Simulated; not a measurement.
# W: the order of phases at one pressure, part 4 of 4

Which of fcc, bcc, hcp, diamond, omega, beta tin has the lowest enthalpy for W at one common pressure? The runs shown use LAPW. Companion runs by PAW are cited.

DFT PBE; a cell built from a prototype (fcc type), not taken from measurement.

## Step 5: Diamond relaxed under pressure, LAPW

Input file input.yaml:

```yaml
crystal:
  lattice:
    - [0.0, 2.1532974784, 2.1532974784]
    - [2.1532974784, 0.0, 2.1532974784]
    - [2.1532974784, 2.1532974784, 0.0]
  atoms:
    - { symbol: W, position: [-0.125, -0.125, -0.125] }
    - { symbol: W, position: [0.125, 0.125, 0.125] }
kpoints:
  mp_grid: { grid: [15, 15, 15] }
scf:
  occupations: { method: fermi_dirac, width: 0.1 }
hamiltonian:
  xc: pbe
  pseudopotentials: { kind: all_electron, lapw: { basis_error: 0.0005 } }
output:
  forces: true
  stress: true
  eigenvalues: true
relax:
  f_tol: 0.005
  max_steps: 12
  cell: { p_target: 700.0, stress_tol: 0.35 }
```

Launch:

```sh
$ dft run input.yaml --threads 1 --pin off --max-ram 3584MiB --backend cpu --events-out ev --progress --plain --runs-dir out
```

Log:

```text
The last accepted step is kept in <dir> (removed where the run ends without a failure and the disk answers)
LAPW: plane waves up to 15.256 Å⁻¹, error target 5.0e-4 eV per atom; small_component_spin mean_spin; W in spheres of 0.904 Å, 46 of its electrons in bands, Dirac shells []
Engine: dft
Pseudopotentials: kind: all_electron
Pseudopotential: W, LAPW, valence charge 46, Koelling and Harmon's equation, gaussian nucleus
Functional definition: PBE
  parameter kappa = 0.804
  parameter beta = 0.06672455060314922
  exchange = pbe_x(kappa = kappa, mu = beta*pi^2/3)
  correlation = pbe_c(beta = beta)
Crystal: 2 atoms, lattice volume = 19.968 Å³
Basis set: ecut = 886.7714071099471 eV, 1243 PW (Γ), exchange–correlation at level 2
Bands: 56, of which v1, the nominal top of the filled ones, is band 46 counted from 1 (45 counted from 0)
Symmetry: 48 space group operations
Space group: Fd-3m (ITA 227), of the structure as read, at distance tolerance 2.7e-5 Å
k-points: 120 of 3375
Non-local potential: W, projectors of the file, none
Initial density: superposition of atomic densities (chi_scale 0.1, normalization cell)
Initial wavefunctions: plane waves of lowest kinetic energy (no species holds an atomic orbital)
Functional: x = pbe(κ = 0.804, μ = 0.2195149727645171), c = pbe(β = 0.06672455060314922)
iter 1 solved again at ethr=3.10e-3 eV; its pass at ethr=1.00e-1 eV (dr2=2.85e0 eV) is discarded
SCF iter   1: F=—  HF=-878371.749412 eV  |F-HF|=—  |Δ(HF+E_count)|=         —  Δρ=1.12e-1  dr2=2.86e0  ethr=3.10e-3  ⟨swp⟩=2.0  Hψ=42562  notcnv=0
preconditioner: auto → Kerker (q_TF=auto, 3.519 Å⁻¹)  [metal: Δε(μ)=0.002 eV  Ē_g=37.628 eV  σ=0.100 eV  W_gap=0.01  n_scr=14 (ndim 8)  ℏωp=59.9 eV  f_vac=0.000  D(μ)=0.90/eV (n_scr^D=8)]
SCF iter   2: F=—  HF=-878371.101416 eV  |F-HF|=—  |Δ(HF+E_count)|=   6.48e-1  Δρ=8.11e-2  dr2=1.64e0  ethr=3.10e-3  ⟨swp⟩=2.0  Hψ=19680  notcnv=0
iter 3 solved again at ethr=1.61e-4 eV; its pass at ethr=1.78e-3 eV (dr2=1.48e-1 eV) is discarded
SCF iter   3: F=—  HF=-878370.781196 eV  |F-HF|=—  |Δ(HF+E_count)|=   3.20e-1  Δρ=2.57e-2  dr2=1.48e-1  ethr=1.61e-4  ⟨swp⟩=2.0  Hψ=33420  notcnv=0
SCF iter   4: F=—  HF=-878370.438702 eV  |F-HF|=—  |Δ(HF+E_count)|=   3.42e-1  Δρ=1.27e-2  dr2=3.25e-2  ethr=1.61e-4  ⟨swp⟩=2.0  Hψ=18814  notcnv=0
SCF iter   5: F=—  HF=-878370.431829 eV  |F-HF|=—  |Δ(HF+E_count)|=         —  Δρ=2.63e-3  dr2=7.96e-4  ethr=3.54e-5  ⟨swp⟩=2.0  Hψ=19132  notcnv=0
the basis was enlarged: its passes take 418.3 KiB over the memory plan, 1 of 1 planned eigensolver slots
SCF iter   6: F=—  HF=-878370.431927 eV  |F-HF|=—  |Δ(HF+E_count)|=   9.77e-5  Δρ=1.16e-3  dr2=1.18e-4  ethr=8.65e-7  ⟨swp⟩=2.0  Hψ=18527  notcnv=0
SCF iter   7: F=—  HF=-878370.431962 eV  |F-HF|=—  |Δ(HF+E_count)|=   3.50e-5  Δρ=1.09e-4  dr2=9.93e-7  ethr=1.28e-7  ⟨swp⟩=2.8  Hψ=18656  notcnv=0
SCF iter   8: F=—  HF=-878370.431962 eV  |F-HF|=—  |Δ(HF+E_count)|=   5.81e-7  Δρ=4.15e-5  dr2=1.85e-7  ethr=1.08e-9  ⟨swp⟩=3.0  Hψ=19287  notcnv=0
SCF iter   9: F=-878370.431962 eV  HF=-878370.431962 eV  |F-HF|=2.33e-10  |Δ(HF+E_count)|=   2.10e-8  Δρ=6.12e-6  dr2=4.12e-9  ethr=2.01e-10  ⟨swp⟩=3.0  Hψ=18741  notcnv=0
SCF 1 converged in 9 iterations: F = -878370.431962 eV  dr2 = 4.12e-9
relax step   1: F+E_penalty+E_count = -878370.43196218 eV  Δ(F+E_penalty+E_count) = +0.000e0 eV  max|allowed force component| = 2.591e-16 eV/Å  Δτ_max = 0.0000 Å  P = +703.923 GPa  Ω = 19.968 Å³  (9 SCF iters, accepted)
Crystal: 2 atoms, lattice volume = 20.134 Å³
Basis set: ecut = 881.9030918651503 eV, 1243 PW (Γ), exchange–correlation at level 2
Initial density: handed on by an earlier stage of this run
Initial wavefunctions: those handed on with the density
iter 1 solved again at ethr=1.46e-8 eV; its pass at ethr=1.00e-1 eV (dr2=1.34e-5 eV) is discarded
SCF iter   1: F=—  HF=-878371.149337 eV  |F-HF|=—  |Δ(HF+E_count)|=         —  Δρ=3.07e-4  dr2=1.47e-5  ethr=1.46e-8  ⟨swp⟩=4.5  Hψ=37108  notcnv=0
preconditioner: auto → Kerker (q_TF=auto, 3.515 Å⁻¹)  [metal: Δε(μ)=0.072 eV  Ē_g=37.208 eV  σ=0.100 eV  W_gap=0.18  n_scr=14 (ndim 8)  ℏωp=59.7 eV  f_vac=0.018  D(μ)=0.58/eV (n_scr^D=0)]
SCF iter   2: F=—  HF=-878371.149331 eV  |F-HF|=—  |Δ(HF+E_count)|=   5.77e-6  Δρ=2.42e-4  dr2=1.20e-5  ethr=1.46e-8  ⟨swp⟩=2.0  Hψ=18527  notcnv=0
SCF iter   3: F=—  HF=-878371.149328 eV  |F-HF|=—  |Δ(HF+E_count)|=   2.44e-6  Δρ=1.61e-4  dr2=5.72e-6  ethr=1.31e-8  ⟨swp⟩=2.0  Hψ=18527  notcnv=0
iter 4 solved again at ethr=5.65e-10 eV; its pass at ethr=6.22e-9 eV (dr2=5.20e-7 eV) is discarded
SCF iter   4: F=—  HF=-878371.149327 eV  |F-HF|=—  |Δ(HF+E_count)|=   1.55e-6  Δρ=4.61e-5  dr2=5.21e-7  ethr=5.65e-10  ⟨swp⟩=2.0  Hψ=32254  notcnv=0
SCF iter   5: F=-878371.149327 eV  HF=-878371.149327 eV  |F-HF|=6.34e-8  |Δ(HF+E_count)|=   6.69e-8  Δρ=1.19e-5  dr2=1.52e-8  ethr=5.65e-10  ⟨swp⟩=2.0  Hψ=18527  notcnv=0
SCF 2 converged in 5 iterations: F = -878371.149327 eV  dr2 = 1.52e-8
relax step   2: F+E_penalty+E_count = -878371.14932673 eV  Δ(F+E_penalty+E_count) = -7.174e-1 eV  max|allowed force component| = 1.147e-15 eV/Å  Δτ_max = 0.0000 Å  P = +684.511 GPa  Ω = 20.134 Å³  (5 SCF iters, rejected (line search))
Crystal: 2 atoms, lattice volume = 20.002 Å³
Basis set: ecut = 885.7886423588574 eV, 1243 PW (Γ), exchange–correlation at level 2
iter 1 solved again at ethr=8.79e-9 eV; its pass at ethr=1.00e-1 eV (dr2=8.08e-6 eV) is discarded
SCF iter   1: F=—  HF=-878370.577603 eV  |F-HF|=—  |Δ(HF+E_count)|=         —  Δρ=2.45e-4  dr2=8.88e-6  ethr=8.79e-9  ⟨swp⟩=4.4  Hψ=37134  notcnv=0
preconditioner: auto → Kerker (q_TF=auto, 3.518 Å⁻¹)  [metal: Δε(μ)=0.077 eV  Ē_g=37.295 eV  σ=0.100 eV  W_gap=0.19  n_scr=14 (ndim 8)  ℏωp=59.9 eV  f_vac=0.016  D(μ)=0.58/eV (n_scr^D=0)]
SCF iter   2: F=—  HF=-878370.577600 eV  |F-HF|=—  |Δ(HF+E_count)|=   3.43e-6  Δρ=1.91e-4  dr2=7.19e-6  ethr=8.79e-9  ⟨swp⟩=2.0  Hψ=18526  notcnv=0
SCF iter   3: F=—  HF=-878370.577598 eV  |F-HF|=—  |Δ(HF+E_count)|=   1.60e-6  Δρ=1.22e-4  dr2=3.23e-6  ethr=7.81e-9  ⟨swp⟩=2.0  Hψ=18526  notcnv=0
SCF iter   4: F=—  HF=-878370.577597 eV  |F-HF|=—  |Δ(HF+E_count)|=   8.75e-7  Δρ=3.79e-5  dr2=3.56e-7  ethr=3.51e-9  ⟨swp⟩=2.0  Hψ=18526  notcnv=0
iter 5 solved again at ethr=1.12e-11 eV; its pass at ethr=3.87e-10 eV (dr2=1.03e-8 eV) is discarded
SCF iter   5: F=-878370.577597 eV  HF=-878370.577597 eV  |F-HF|=3.70e-8  |Δ(HF+E_count)|=   7.18e-8  Δρ=9.80e-6  dr2=1.03e-8  ethr=1.32e-11 (applied; sched 1.12e-11)  ⟨swp⟩=2.0  Hψ=32254  notcnv=0
SCF 3 converged in 5 iterations: F = -878370.577597 eV  dr2 = 1.03e-8
relax step   3: F+E_penalty+E_count = -878370.57759731 eV  Δ(F+E_penalty+E_count) = -1.456e-1 eV  max|allowed force component| = 2.183e-15 eV/Å  Δτ_max = 0.0000 Å  P = +699.971 GPa  Ω = 20.002 Å³  (5 SCF iters, accepted)
iter 1 solved again at ethr=1.06e-11 eV; its pass at ethr=1.00e-1 eV (dr2=9.75e-9 eV) is discarded
SCF iter   1: F=—  HF=-878370.577597 eV  |F-HF|=—  |Δ(HF+E_count)|=         —  Δρ=9.19e-6  dr2=9.75e-9  ethr=1.51e-11 (applied; sched 1.06e-11)  ⟨swp⟩=3.0  Hψ=29666  notcnv=0
preconditioner: auto → Kerker (q_TF=auto, 3.518 Å⁻¹)  [metal: Δε(μ)=0.077 eV  Ē_g=37.296 eV  σ=0.100 eV  W_gap=0.19  n_scr=14 (ndim 8)  ℏωp=59.9 eV  f_vac=0.016  D(μ)=0.58/eV (n_scr^D=0)]
SCF iter   2: F=-878370.577597 eV  HF=-878370.577597 eV  |F-HF|=8.03e-9  |Δ(HF+E_count)|=   2.44e-9  Δρ=6.43e-6  dr2=7.60e-9  ethr=1.78e-11 (applied; sched 1.06e-11)  ⟨swp⟩=2.0  Hψ=18526  notcnv=0
SCF 4 converged in 2 iterations: F = -878370.577597 eV  dr2 = 7.60e-9
relax step   4: F+E_penalty+E_count = -878370.57759729 eV  Δ(F+E_penalty+E_count) = +1.967e-8 eV  max|allowed force component| = 1.628e-15 eV/Å  Δτ_max = 0.0000 Å  P = +699.972 GPa  Ω = 20.002 Å³  stress off target by 2.82e-2 GPa  SCF on the basis re-selected at this cell (its energy is not comparable with the rows above)  (2 SCF iters)
basis re-selected at this cell: Δ(F+E_penalty+E_count) = +1.967e-8 eV, ΔP = +0.001 GPa vs the last step (what re-selecting the basis moved, after the strain that the cell walked since its last selection, with what the two solves' SCF thresholds leave and, on support functions, any second-order correction that the steps lacked; it is no measure of the basis error at this ecutwfc). This SCF's stress stands 2.82e-2 GPa from its target on what of the cell is left free (relax.cell.stress_tol is 3.50e-1 GPa) and its largest allowed force component is 1.63e-15 eV/Å (relax.f_tol is 5.00e-3 eV/Å): within both
SCF converged after 2 iterations
Free energy (F): -878370.577597 eV
Harris-Foulkes:  -878370.577597 eV  (|F-HF|=8.03e-9)
Internal energy: -878370.557505 eV  (E = F + TS)
E sigma→0 (E₀):  -878370.567551 eV
Entropy (-TS):   -0.020093 eV (-10.046 meV/atom)
Fermi energy:    47.384819 eV
--- Per-component energies (eV) ---
  E_band       = -9233.505748
  E_kinetic    = 983994.605262
  E_xc         = -17705.355268
  E_electrostatic = -1844659.807499  (all electrons and nuclei)
  E_smearing   = -0.020093  (= −TS)
  E_closure    = 0.000000  (closes the sum)
  E_atoms      = -878381.577246  (free atoms, spherical and without spin; not in F)
  Σ components = -878370.577597   (vs F -878370.577597, Δ=0.00e0)
  Basis errors (estimates in eV, not in F): energy 2.0e-4 per atom: plane waves 1.8e-4 (1.1e-4 summed), levels above the bands 1.4e-92, relativity 7.6e-8, radial functions 2.1e-5, core shells 1.8e-10; eigenvalues (radial functions only) 1.5e-7; not estimated: angular momenta, meshes, grids; target (lapw.basis_error) 5.0e-4; muffin-tin radii W 0.905 Å
--- Forces (eV/Å), atoms counted from 1 ---
  atom   1  W      0.00000000     0.00000000     0.00000000
  atom   2  W     -0.00000000    -0.00000000    -0.00000000
  max |Σ_I F_I| component: 1.18e-15 eV/Å
--- Stress (GPa, compression-positive) ---
      699.971794       0.000000      -0.000000
        0.000000     699.971794       0.000000
       -0.000000       0.000000     699.971794
  P = ⅓ Tr σ = 699.9718 GPa (6999.718 kbar)
--- Band table (eV; the first three rows and the last of 120) ---
  k-point 0: bands = ["-516.6854", "-516.6853", "-370.7078", "-370.7078", "-370.7078", "-370.7072", "-370.7072", "-370.7072", "-185.7780", "-185.7780", "-185.7770", "-185.7770", "-185.7770", "-185.7728", "-185.7728", "-185.7649", "-185.7649", "-185.7649", "-30.8129", "-24.9003", "3.5214", "3.5214", "3.5214", "9.7367", "9.7367", "9.7367", "18.3139", "18.4714", "18.4714", "18.4714", "18.7385", "18.7385", "18.7385", "19.1774", "19.1774", "19.1774", "19.2426", "19.2426", "19.2426", "19.3727", "36.3183", "38.2664", "38.2664", "43.9130", "43.9130", "43.9130", "51.6282", "51.6282", "51.6282", "58.7904", "59.8802", "59.8802", "62.9073", "62.9073", "62.9073", "71.0706"]
  k-point 1: bands = ["-516.6854", "-516.6853", "-370.7078", "-370.7078", "-370.7078", "-370.7072", "-370.7072", "-370.7072", "-185.7780", "-185.7780", "-185.7770", "-185.7770", "-185.7770", "-185.7728", "-185.7728", "-185.7649", "-185.7648", "-185.7648", "-30.7733", "-24.9619", "3.4780", "3.4780", "3.5269", "9.7817", "9.8032", "9.8032", "18.3179", "18.4693", "18.4693", "18.4721", "18.7378", "18.7482", "18.7482", "19.1682", "19.1682", "19.1729", "19.2407", "19.2407", "19.2421", "19.3699", "36.5249", "38.1821", "38.1821", "43.8353", "44.1454", "44.1454", "50.9565", "51.4325", "51.4325", "58.8225", "59.8044", "59.8044", "62.9434", "62.9434", "63.7306", "71.5438"]
  k-point 2: bands = ["-516.6854", "-516.6853", "-370.7078", "-370.7078", "-370.7078", "-370.7072", "-370.7072", "-370.7072", "-185.7780", "-185.7780", "-185.7770", "-185.7770", "-185.7768", "-185.7730", "-185.7730", "-185.7651", "-185.7647", "-185.7647", "-30.6569", "-25.1402", "3.3598", "3.3598", "3.5375", "9.9188", "9.9870", "9.9870", "18.3300", "18.4658", "18.4658", "18.4739", "18.7354", "18.7732", "18.7732", "19.1421", "19.1421", "19.1597", "19.2344", "19.2344", "19.2406", "19.3618", "37.0994", "38.0122", "38.0122", "43.6723", "44.6798", "44.6798", "49.3043", "50.9617", "50.9617", "59.2719", "59.6016", "59.6016", "63.1083", "63.1083", "65.3777", "72.5928"]
  k-point 119: bands = ["-516.6854", "-516.6854", "-370.7078", "-370.7078", "-370.7075", "-370.7075", "-370.7072", "-370.7072", "-185.7786", "-185.7785", "-185.7757", "-185.7753", "-185.7753", "-185.7750", "-185.7713", "-185.7703", "-185.7637", "-185.7636", "-28.3778", "-27.9751", "1.6516", "1.8231", "6.8797", "7.6550", "12.4817", "12.6741", "18.4441", "18.4548", "18.5709", "18.6177", "18.6945", "18.7468", "18.9080", "18.9283", "19.0552", "19.0647", "19.0973", "19.1133", "19.2102", "19.2318", "35.8916", "36.2815", "41.7287", "43.1437", "46.8756", "47.5270", "48.9195", "49.1284", "54.2715", "54.5397", "56.2939", "56.4558", "58.7652", "59.9680", "71.0651", "71.7301"]
--- Relaxed structure (3 steps of the walk, 2 accepted, 1 SCFs on fresh bases) ---
  F+E_penalty+E_count = -878370.57759729 eV   max|allowed force component| = 1.628e-15 eV/Å   (the final SCF, on the basis selected at the relaxed cell)
  cell:  # Å, volume = 20.0016 Å³
    - [-1.5286116098686772e-34, 2.154491667464087, 2.154491667464087]
    - [2.154491667464087, 5.095372032895588e-35, 2.154491667464087]
    - [2.154491667464087, 2.154491667464087, 1.5286116098686772e-34]
  atoms:
    - { symbol: W, position: [-0.125, -0.125, -0.125] }
    - { symbol: W, position: [0.125, 0.125, 0.125] }
```

Wall time 4.5 min (1 thread of Intel Xeon Platinum 8488C (Sapphire Rapids), shared host); peak memory 1.2 GiB.

Step by step:

```csv
step,energy from step 1 (eV/cell),largest force component (eV/Å),pressure (GPa),volume (Å³)
1,0.0000,0.0000,703.92,19.97
2x,-0.7174,0.0000,684.51,20.13
3,-0.1456,0.0000,699.97,20.00
4,-0.1456,0.0000,699.97,20.00
```

Step 1 is the start. Step 4 repeats the geometry before on a plane-wave basis chosen anew for that cell, so the energy can jump there without any move; the table keeps such jumps. 1 step was tried and not accepted (marked x).

| input's cell | before | after | change |
| --- | --- | --- | --- |
| a (Å) | 3.045 | 3.047 | +0.1 % |
| b (Å) | 3.045 | 3.047 | +0.1 % |
| c (Å) | 3.045 | 3.047 | +0.1 % |
| volume (Å³/atom) | 9.98 | 10.00 | +0.2 % |

In short: pressure 699.97 GPa; no gap.

## Step 6: Omega relaxed under pressure, LAPW

Input file input.yaml:

```yaml
crystal:
  lattice:
    - [3.6380702314, 0.0, 0.0]
    - [-1.8190351157, 3.1506612411, 0.0]
    - [0.0, 0.0, 2.2005286892]
  atoms:
    - { symbol: W, position: [0.0, 0.0, 0.0] }
    - { symbol: W, position: [0.3333333333, 0.6666666667, 0.5] }
    - { symbol: W, position: [0.6666666667, 0.3333333333, 0.5] }
kpoints:
  mp_grid: { grid: [10, 10, 14] }
scf:
  occupations: { method: fermi_dirac, width: 0.1 }
hamiltonian:
  xc: pbe
  pseudopotentials: { kind: all_electron, lapw: { basis_error: 0.0005 } }
output:
  forces: true
  stress: true
  eigenvalues: true
relax:
  f_tol: 0.005
  max_steps: 12
  cell: { p_target: 700.0, stress_tol: 0.35 }
```

Launch:

```sh
$ dft run input.yaml --threads 1 --pin off --max-ram 3584MiB --backend cpu --events-out ev --progress --plain --runs-dir out
```

Log, shortened:

```text
[...]
LAPW: plane waves up to 13.187 Å⁻¹, error target 5.0e-4 eV per atom; small_component_spin mean_spin; W in spheres of 1.019 Å, 46 of its electrons in bands, Dirac shells []
[...]
[... 3 set-up lines as earlier in the session ...]
[...]
Crystal: 3 atoms, lattice volume = 25.223 Å³
[...]
relax step   4: F+E_penalty+E_count = -1317574.38270006 eV  Δ(F+E_penalty+E_count) = +7.777e-8 eV  max|allowed force component| = 1.184e-15 eV/Å  Δτ_max = 0.0000 Å  P = +699.987 GPa  Ω = 25.176 Å³  stress off target by 6.56e-2 GPa  SCF on the basis re-selected at this cell (its energy is [...]
SCF converged after 2 iterations
Free energy (F): -1317574.382700 eV
[...]
E sigma→0 (E₀):  -1317574.348936 eV
Entropy (-TS):   -0.067529 eV (-22.510 meV/atom)
Fermi energy:    56.497273 eV
[...]
```

## Step 7: More of the same log: omega relaxed under pressure, LAPW

The log, continued, shortened:

```text
[...]
--- Forces (eV/Å), atoms counted from 1 ---
  atom   1  W      0.00000000    -0.00000000     0.00000000
  atom   2  W      0.00000000     0.00000000    -0.00000000
  atom   3  W     -0.00000000    -0.00000000     0.00000000
[...]
--- Stress (GPa, compression-positive) ---
      700.014032       0.000000       0.000000
        0.000000     700.014032       0.000000
        0.000000       0.000000     699.934406
[...]
  cell:  # Å, volume = 25.1761 Å³
    - [3.6359874895148003, 0.0, 0.0]
    - [-1.8179937447574002, 3.1488575337622224, 0.0]
    - [0.0, 0.0, 2.198941559770564]
  atoms:
    - { symbol: W, position: [1.05210326214181e-35, 3.3959889633645455e-36, 0.0] }
    - { symbol: W, position: [0.33333333333333326, 0.6666666666666665, 0.5] }
    - { symbol: W, position: [0.6666666666666665, 0.33333333333333326, 0.5] }
```

Wall time 6.8 min (1 thread of Intel Xeon Platinum 8488C (Sapphire Rapids), shared host); peak memory 1.4 GiB.

Relaxation path:

```csv
step,energy from step 1 (eV/cell),largest force component (eV/Å),pressure (GPa),volume (Å³)
1,0.0000,0.0000,695.44,25.22
2x,0.5718,0.0000,708.14,25.09
3,0.2049,0.0000,699.99,25.18
4,0.2049,0.0000,699.99,25.18
```

Step 1 is the start. Step 4 repeats the geometry before on a plane-wave basis chosen anew for that cell, so the energy can jump there without any move; the table keeps such jumps. 1 step was tried and not accepted (marked x).

| input's cell | before | after | change |
| --- | --- | --- | --- |
| a (Å) | 3.638 | 3.636 | -0.1 % |
| b (Å) | 3.638 | 3.636 | -0.1 % |
| c (Å) | 2.201 | 2.199 | -0.1 % |
| volume (Å³/atom) | 8.41 | 8.39 | -0.2 % |

Read from it: pressure 699.99 GPa; no gap.

## Step 8: All runs together

The PAW rows are taken from companion runs at the same settings.

Enthalpy per atom, H = F + pV at p = 700 GPa, from each method's lowest phase:

```
method     start  space group, start → end  volume (Å³/atom)  pressure (GPa)  enthalpy (meV/atom)
  LAPW       fcc             Fm-3m → Fm-3m             8.338           700.0                293.6
  LAPW       bcc             Im-3m → Im-3m             8.460           700.0                  0.0
  LAPW       hcp       P6_3/mmc → P6_3/mmc             8.344           700.0                291.3
  LAPW   diamond             Fd-3m → Fd-3m            10.001           700.0              13834.8
  LAPW     omega           P6/mmm → P6/mmm             8.392           700.0                634.0
   PAW       fcc             Fm-3m → Fm-3m             8.355           700.0                295.7
   PAW       bcc             Im-3m → Im-3m             8.478           700.0                  0.0
   PAW       hcp       P6_3/mmc → P6_3/mmc             8.362           700.1                292.4
   PAW   diamond             Fd-3m → Fd-3m             9.984           700.0              13767.2
   PAW  beta tin       I4_1/amd → I4_1/amd             8.631           700.0               2623.3
   PAW     omega           P6/mmm → P6/mmm             8.408           700.0                632.4
```

## Step 9: Results

This closing draws on all 4 parts.

```
     quantity                          value
     pressure                        700 GPa
lowest (LAPW)  bcc, 291.3 meV/atom under hcp
 lowest (PAW)  bcc, 292.4 meV/atom under hcp
```

**Reading.** By LAPW the order is bcc < hcp < fcc < omega < diamond. By PAW the order is bcc < hcp < fcc < omega < beta tin < diamond. Only these structures were tried, with electrons smeared by 0.1 eV and without vibrations, so the true ground state may be another. The k meshes differ between phases and weren't tested, which can move differences by some meV. Spin-orbit coupling is left out, though the cell holds W; in elements this heavy it can shift bands and gaps by tenths of an eV.
